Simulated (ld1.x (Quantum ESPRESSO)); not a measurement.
# A TM potential for Tl, from input to tests

Task: generate the file, and judge it by its errors in other configurations, its logarithmic derivatives, its ghosts and its cutoff.

The numbers are computed with ld1.x (Quantum ESPRESSO) 7.5 (LDA (PZ), scalar-relativistic, spin-unpolarised reference atom).

### Step 1. Starting point

Typed settings, in words:

```json
{
  "element": "thallium (Tl, Z = 81)",
  "type": "norm-conserving Troullier–Martins (Kleinman–Bylander form)",
  "frozen core": "[Xe] 4f14 5d10",
  "valence charge": "3",
  "reference configuration": "6s2 6p1",
  "partial waves": "6p (bound): rc 2.45 bohr; 6d channel at 0.25 Ry: rc 2.00 bohr; 6s (bound): rc 1.85 bohr",
  "local potential": "the s channel",
  "core correction": "a·sin(br)/r model core inside 1.65 bohr"
}
```

An earlier all-electron run gives the scale for the radii.

All-electron outer shells of the reference configuration (LDA (PZ), scalar-relativistic, ld1.x):

| shell | level (eV) | outermost node (bohr) | outermost maximum (bohr) |
| --- | --- | --- | --- |
| 5p | -76.26 | 0.50 | 0.90 |
| 5d | -15.62 | 0.53 | 1.11 |
| 6s | -9.83 | 1.04 | 2.08 |
| 6p | -2.58 | 1.23 | 2.91 |

### Step 2. Generating the potential

Tl.in reads:

```
 &input
   title='Tl', zed=81., rel=1, dft='PZ', iswitch=3,
   config='[Xe] 4f14 5d10 6s2 6p1 6d-2',
   nld=3, rlderiv=2.65, eminld=-3.0, emaxld=5.0, deld=0.02
 /
 &inputp
   pseudotype=2, tm=.true., lloc=0,
   nlcc=.true., rcore=1.65,
   file_pseudopw='Tl.UPF', file_wfcaegen='ae.wfc', file_wfcncgen='nc.wfc', file_beta='beta', file_chi='chi'
 /
3
6P  2  1   1.00   0.00  2.45  2.45  0.0
6D  3  2  -2.00   0.25  2.00  2.00  0.0
6S  1  0   2.00   0.00  1.85  1.85  0.0
 &test
   configts(1)='6s2 6p1'
 /
```

On the command line:

```sh
ld1.x < Tl.in > Tl.out
```

What the program wrote to Tl.out (without the banner and most projector matrices):

```text
     Program LD1 v.7.5
     --------------------------- All-electron run ----------------------------

     Tl
     scalar relativistic calculation

     atomic number is 81.00
     dft =PZ   lsd =0 sic =0 latt =0  beta=0.20 tr2=1.0E-14
     Exchange-correlation= PZ
                           (   1   1   0   0   0   0   0)
     mesh =1281 r(mesh) = 100.03807 a.u. xmin = -7.00 dx = 0.01250
     1 Ry =  13.60569312 eV, c = 137.03599908

     n l     nl                  e(Ry)          e(Ha)          e(eV)
     1 0     1S 1( 2.00)     -6289.3485     -3144.6743    -85570.9463
     2 0     2S 1( 2.00)     -1119.8997      -559.9499    -15237.0120
     2 1     2P 1( 6.00)      -963.4373      -481.7187    -13108.2324
     3 0     3S 1( 2.00)      -267.2846      -133.6423     -3636.5922
     3 1     3P 1( 6.00)      -222.2673      -111.1336     -3024.1004
     4 0     4S 1( 2.00)       -59.6014       -29.8007      -810.9177
     4 1     4P 1( 6.00)       -44.8436       -22.4218      -610.1276
     3 2     3D 1(10.00)      -175.5924       -87.7962     -2389.0561
     5 0     5S 1( 2.00)        -9.6503        -4.8251      -131.2983
     5 1     5P 1( 6.00)        -5.6047        -2.8024       -76.2563
     4 2     4D 1(10.00)       -27.5548       -13.7774      -374.9028
     4 3     4F 1(14.00)        -8.4090        -4.2045      -114.4105
     5 2     5D 1(10.00)        -1.1480        -0.5740       -15.6188
     6 0     6S 1( 2.00)        -0.7227        -0.3614        -9.8332
     6 1     6P 1( 1.00)        -0.1897        -0.0948        -2.5808

     final scf error:  5.7E-15 reached in  29 iterations

     Etot =  -40469.956488 Ry,  -20234.978244 Ha, -550621.808681 eV

     Ekin =   45586.962068 Ry,   22793.481034 Ha,  620242.216306 eV
     Encl = -100962.062992 Ry,  -50481.031496 Ha,-1373658.846130 eV
     Eh   =   15639.915205 Ry,    7819.957602 Ha,  212791.886748 eV
     Exc  =    -734.770769 Ry,    -367.385385 Ha,   -9997.065605 eV

     normalization and overlap integrals

     s(1S/1S) =  1.000000  <r> =   0.0163  <r2> =    0.0004  r(max) =   0.0100
     s(2S/2S) =  1.000000  <r> =   0.0688  <r2> =    0.0056  r(max) =   0.0582
     s(2P/2P) =  1.000000  <r> =   0.0624  <r2> =    0.0048  r(max) =   0.0482
     s(3S/3S) =  1.000000  <r> =   0.1777  <r2> =    0.0361  r(max) =   0.1642
     s(3P/3P) =  1.000000  <r> =   0.1794  <r2> =    0.0373  r(max) =   0.1642
     s(4S/4S) =  1.000000  <r> =   0.3919  <r2> =    0.1733  r(max) =   0.3699
     s(4P/4P) =  1.000000  <r> =   0.4179  <r2> =    0.1984  r(max) =   0.3889
     s(3D/3D) =  1.000000  <r> =   0.1625  <r2> =    0.0309  r(max) =   0.1327
     s(5S/5S) =  1.000000  <r> =   0.8759  <r2> =    0.8603  r(max) =   0.8030
     s(5P/5P) =  1.000000  <r> =   1.0067  <r2> =    1.1452  r(max) =   0.8986
     s(4D/4D) =  1.000000  <r> =   0.4400  <r2> =    0.2236  r(max) =   0.3938
     s(4F/4F) =  1.000000  <r> =   0.4677  <r2> =    0.2629  r(max) =   0.3563
     s(5D/5D) =  1.000000  <r> =   1.3924  <r2> =    2.2846  r(max) =   1.1113
     s(6S/6S) =  1.000000  <r> =   2.4716  <r2> =    6.9778  r(max) =   2.0762
     s(6P/6P) =  1.000000  <r> =   3.7715  <r2> =   16.7920  r(max) =   2.9097

     ------------------------ End of All-electron run ------------------------

     --------------------- Generating NC pseudopotential ---------------------

      Generating local pot.: lloc=0, matching radius rcloc =   1.8500

      Computing core charge for nlcc:

       r > 1.66 : true rho core
       r < 1.66 : rho core = a sin(br)/r    a=   7.44  b=   1.57

      Integrated core pseudo-charge :  11.22

      Wfc   6P  rcut= 2.473  Using Troullier-Martins method

      Wfc   6D  rcut= 2.025  Using Troullier-Martins method

     ------------------- End of pseudopotential generation -------------------

     [... the all-electron block is printed once more ...]


     Computing logarithmic derivative in   2.64937
     Computing logarithmic derivative in   2.64937
     Computing the partial wave expansion
       no projector for channel:   0
     R is outside the sphere for l=    1 j= 0.00
     R is outside the sphere for l=    2 j= 0.00

     ---------------------- Testing the pseudopotential ----------------------

     Tl
     scalar relativistic calculation

     atomic number is 81.00   valence charge is  3.00
     dft =PZ   lsd =0 sic =0 latt =0  beta=0.20 tr2=1.0E-14
     mesh =1281 r(mesh) = 100.03807 xmin = -7.00 dx = 0.01250

     n l     nl             e AE (Ry)        e PS (Ry)    De AE-PS (Ry)
     1 0     6S   1( 2.00)       -0.72273       -0.72273        0.00000
     2 1     6P   1( 1.00)       -0.18968       -0.18968       -0.00000

     eps = 5.6E-15  iter = 11

     Etot =  -40469.956488 Ry,  -20234.978244 Ha, -550621.808681 eV
     Etotps =   -16.939903 Ry,      -8.469951 Ha,    -230.479121 eV

     Ekin =       1.345071 Ry,       0.672536 Ha,      18.300627 eV
     Encl =      -6.543375 Ry,      -3.271687 Ha,     -89.027152 eV
     Ehrt =       2.829683 Ry,       1.414842 Ha,      38.499802 eV
     Ecxc =     -14.655488 Ry,      -7.327744 Ha,    -199.398073 eV
     (Ecc =     -12.634491 Ry,      -6.317246 Ha,    -171.901012 eV)
     Epseu=       0.084206 Ry,       0.042103 Ha,       1.145674 eV

     ---------------------- End of pseudopotential test ----------------------
```

It took 2.4 s on 1 thread, shared host. (Generation and the later configuration tests together.)

All-electron and pseudo partial waves u(r) = r·R(r), from the program's wave files:

```csv
r (bohr),6s AE,6s PS,6p AE,6p PS
0.123,-0.1581,0.0208,-0.0976,0.0015
0.245,0.1511,0.0423,0.0791,0.0058
0.368,0.1720,0.0655,0.1278,0.0132
0.490,-0.1044,0.0911,-0.0092,0.0238
0.613,-0.3112,0.1205,-0.1510,0.0379
0.735,-0.3482,0.1546,-0.2218,0.0555
0.858,-0.2545,0.1956,-0.2211,0.0774
0.980,-0.0942,0.2447,-0.1704,0.1033
1.103,0.0863,0.3042,-0.0913,0.1340
1.225,0.2553,0.3735,-0.0018,0.1688
1.348,0.4011,0.4518,0.0891,0.2080
1.470,0.5165,0.5321,0.1736,0.2503
1.593,0.6039,0.6064,0.2502,0.2950
1.715,0.6645,0.6646,0.3163,0.3398
1.838,0.7031,0.7031,0.3730,0.3836
1.960,0.7229,0.7229,0.4199,0.4238
2.083,0.7279,0.7279,0.4584,0.4594
2.205,0.7213,0.7213,0.4888,0.4890
2.328,0.7057,0.7057,0.5125,0.5125
2.450,0.6836,0.6836,0.5300,0.5300
2.573,0.6565,0.6565,0.5424,0.5424
2.695,0.6264,0.6264,0.5501,0.5501
2.818,0.5941,0.5941,0.5539,0.5539
2.940,0.5609,0.5609,0.5545,0.5545
3.063,0.5271,0.5271,0.5521,0.5521
3.185,0.4938,0.4938,0.5474,0.5474
```

(Continued in part 2 of 2.)
